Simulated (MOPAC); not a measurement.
# PM6-D3 run of C3H8Si (SMILES CC(C)[SiH])

Aim: the vertical ionisation energy of C3H8Si at PM6-D3, from 2 runs. 

The results are computed with MOPAC 23.2.5.

2 further runs of the same task are left out: 2 set aside as unsound or not needed.

## Step 1: The structure to begin with

C3H8Si has 12 atoms, charge 0, and is taken as a singlet. SMILES: `CC(C)[SiH]`. The shape was relaxed beforehand at PM6-D3. This is one conformer, not always the lowest.

Bond lengths: C1–C2 1.519 Å, C2–C3 1.547 Å, C2–Si4 1.927 Å, C1–H5 1.097 Å, C1–H6 1.097 Å, C1–H7 1.099 Å, C2–H8 1.120 Å, C3–H9 1.100 Å, C3–H10 1.125 Å, C3–H11 1.099 Å, Si4–H12 1.531 Å. Some angles: C1–C2–C3 113.3°, C1–C2–Si4 121.3°, C3–C2–Si4 93.1°, C1–C2–H8 108.4°, C3–C2–H8 109.4°, Si4–C2–H8 110.4°, C2–C1–H5 111.4°, C2–C1–H6 112.7°, C2–C1–H7 111.0°, C2–C3–H9 111.8°.

## Step 2: The harmonic vibrations at PM6-D3

File mol.mop:

```
PM6-D3 FORCE THERMO AUX(PRECISION=6) THREADS=1
C3H8Si

C     -0.219750 1     0.885204 1    -1.049578 1
C      0.092850 1    -0.451299 1    -0.399767 1
C      0.895802 1    -0.319257 1     0.915906 1
Si    -1.289661 1    -1.508377 1     0.428768 1
H     -0.790783 1     0.755442 1    -1.977318 1
H     -0.801951 1     1.546973 1    -0.395977 1
H      0.702959 1     1.422028 1    -1.309036 1
H      0.674634 1    -1.070906 1    -1.129206 1
H      0.825429 1     0.694259 1     1.336818 1
H      0.585406 1    -1.037906 1     1.724545 1
H      1.962611 1    -0.515009 1     0.741656 1
H     -2.232369 1    -0.473740 1     1.049311 1
```

Started as:

```bash
$ mopac mol.mop
```

mol.out, shortened:

```text
MOPAC v23.2.5
PM6-D3 CALCULATION RESULTS
[...]
           Empirical Formula: C3 H8 Si  =    12 atoms
      MOLECULAR POINT GROUP   :   C1
[...]
 DIPOLE           X         Y         Z       TOTAL
 POINT-CHG.     0.481     0.379     0.159     0.632
 HYBRID        -1.476     0.910    -0.589     1.831
 SUM           -0.996     1.289    -0.430     1.685
          GRADIENT NORM =   0.06126
[...]
          ZERO POINT ENERGY      56.786 KCAL/MOL
[...]
 FREQUENCY            87.90         C  3 -- H 11         +27.3% (604.6%)      8.2%
[...]
 FREQUENCY           157.69         C  3 -- H  9         +12.2% (273.4%)     33.4%
[...]
 FREQUENCY          2690.97         C  1 -- H  7         +50.9% ( 73.4%)     98.4%
[...]
 FREQUENCY          2698.95         C  1 -- H  6         +34.9% ( 60.4%)     98.9%
[...]
 FREQUENCY          2757.29         C  3 -- H 11         +50.0% ( 69.0%)     97.4%
[...]
 FREQUENCY          2782.41         C  1 -- H  5         +34.7% ( 56.8%)     96.0%
[...]
   TEMP. (K)   PARTITION FUNCTION   H.O.F.    ENTHALPY  HEAT CAPACITY ENTROPY
                                   KCAL/MOL   CAL/MOLE    CAL/K/MOL  CAL/K/MOL
 298.00  VIB.     0.2496D+02                  2398.0786    16.0994    14.4408
         ROT.     0.8086D+05                   888.2803     2.9808    25.4372
         INT.     0.2018D+07                  3286.3589    19.0802    39.8780
         TRA.     0.5929D+27                  1480.4672     4.9680    38.7441
         TOT.                       44.160    4766.8261    24.0483    78.6220
 200.00  VIB.     0.6580D+01                  1082.1403    10.9045     9.1547
         ROT.     0.4446D+05                   596.1613     2.9808    24.2485
[...]
           FORCE CONSTANT IN CARTESIAN COORDINATES (Millidynes/A)
    ATOM   CHEMICAL       X               Y               Z
   NUMBER   SYMBOL  FORCE CONSTANT  FORCE CONSTANT  FORCE CONSTANT
      1       C        7.117981        6.338120        6.138960
      2       C        7.315189        5.565064        5.463412
      3       C        6.102977        6.440184        5.885300
      4      Si        1.778029        0.726415        3.324916
      5       H        1.228278        3.626536        0.535084
      6       H        1.291910        1.342660        2.774486
      7       H        1.200167        1.274160        2.895606
      8       H        1.077711        1.505185        2.760660
      9       H        2.120348        2.415208        0.854366
     10       H        2.625920        0.741688        1.445285
[...]
 * JOB ENDED NORMALLY *
[...]
```

Wall time 0.24 s (1 thread of Arm Neoverse V1, shared host).

## Step 3: The doublet cation: the energy at PM6-D3

File input.mop:

```
PM6-D3 CHARGE=1 UHF DOUBLET DISP 1SCF AUX(PRECISION=6) T=10M THREADS=1
C3H8Si

C -0.219750 1 0.885204 1 -1.049578 1
C 0.092850 1 -0.451299 1 -0.399767 1
C 0.895802 1 -0.319257 1 0.915906 1
Si -1.289661 1 -1.508377 1 0.428768 1
H -0.790783 1 0.755442 1 -1.977318 1
H -0.801951 1 1.546973 1 -0.395977 1
H 0.702959 1 1.422028 1 -1.309036 1
H 0.674634 1 -1.070906 1 -1.129206 1
H 0.825429 1 0.694259 1 1.336818 1
H 0.585406 1 -1.037906 1 1.724545 1
H 1.962611 1 -0.515009 1 0.741656 1
H -2.232369 1 -0.473740 1 1.049311 1
```

Started as:

```bash
$ mopac input.mop
```

input.out, shortened:

```text
MOPAC v23.2.5
PM6-D3 CALCULATION RESULTS
[...]
           Empirical Formula: C3 H8 Si  =    12 atoms
      MOLECULAR POINT GROUP   :   C1
[...]
     SCF FIELD WAS ACHIEVED
[...]
                              SUM =        213.04660 KCAL/MOL = FINAL HEAT OF FORMATION
          TOTAL ENERGY            =       -539.68950 EV
          ELECTRONIC ENERGY       =      -2031.70602 EV
          CORE-CORE REPULSION     =       1492.01651 EV
          COSMO AREA              =        127.75 SQUARE ANGSTROMS
          COSMO VOLUME            =        121.88 CUBIC ANGSTROMS
          IONIZATION POTENTIAL    =         13.021756 EV
          ALPHA SOMO LUMO (EV)    =        -13.022 -6.139
          BETA  SOMO LUMO (EV)    =        -14.210 -7.192
          NO. OF ALPHA ELECTRONS  =         12
          NO. OF BETA  ELECTRONS  =         11
          MOLECULAR WEIGHT        =         72.1817         POINT GROUP:  C1
[...]
              NET ATOMIC CHARGES AND DIPOLE CONTRIBUTIONS
  ATOM NO.   TYPE          CHARGE      No. of ELECS.   s-Pop       p-Pop       d-Pop
    1          C          -0.433461        4.4335     1.07805     3.35541
    2          C          -0.294155        4.2942     1.09943     3.19473
    3          C          -0.458422        4.4584     1.07823     3.38020
    4         Si           0.923404        3.0766     1.50313     1.28856     0.28491
    5          H           0.163697        0.8363     0.83630
    6          H           0.162187        0.8378     0.83781
    7          H           0.185063        0.8149     0.81494
    8          H           0.176749        0.8233     0.82325
    9          H           0.193736        0.8063     0.80626
   10          H           0.144123        0.8559     0.85588
   11          H           0.196868        0.8031     0.80313
   12          H           0.040210        0.9598     0.95979
 DIPOLE           X         Y         Z       TOTAL
 POINT-CHG.    -3.083    -3.051     1.614     4.628
 HYBRID         0.386    -0.636     0.033     0.745
 SUM           -2.697    -3.687     1.647     4.856
[...]
                    (S**2)  =    0.756323
[...]
 * JOB ENDED NORMALLY *
[...]
```

It took 0.04 s on 1 thread of Arm Neoverse V1, shared host.

## Step 4: Results

At PM6-D3:

```
                                          quantity           value
                  run 2, PM6-D3: heat of formation   44.2 kcal/mol
         run 2, PM6-D3: lowest harmonic wavenumber         88 cm⁻¹
        run 2, PM6-D3: highest harmonic wavenumber       2782 cm⁻¹
                  run 2, PM6-D3: zero-point energy    237.6 kJ/mol
                      doublet cation: total energy    -19.83322 Eh
        doublet cation: HOMO energy (over α and β)       -13.02 eV
        doublet cation: LUMO energy (over α and β)        -7.19 eV
                 doublet cation: dispersion energy    -8.41 kJ/mol
                 doublet cation: heat of formation  213.0 kcal/mol
                              doublet cation: ⟨S²⟩           0.756
vertical ionisation energy (to the doublet cation)        7.324 eV
```

In words: Removing an electron at fixed nuclei costs 7.32 eV (707 kJ/mol). All 30 modes (run 2, PM6-D3) are real, so the shape is a minimum at this level.
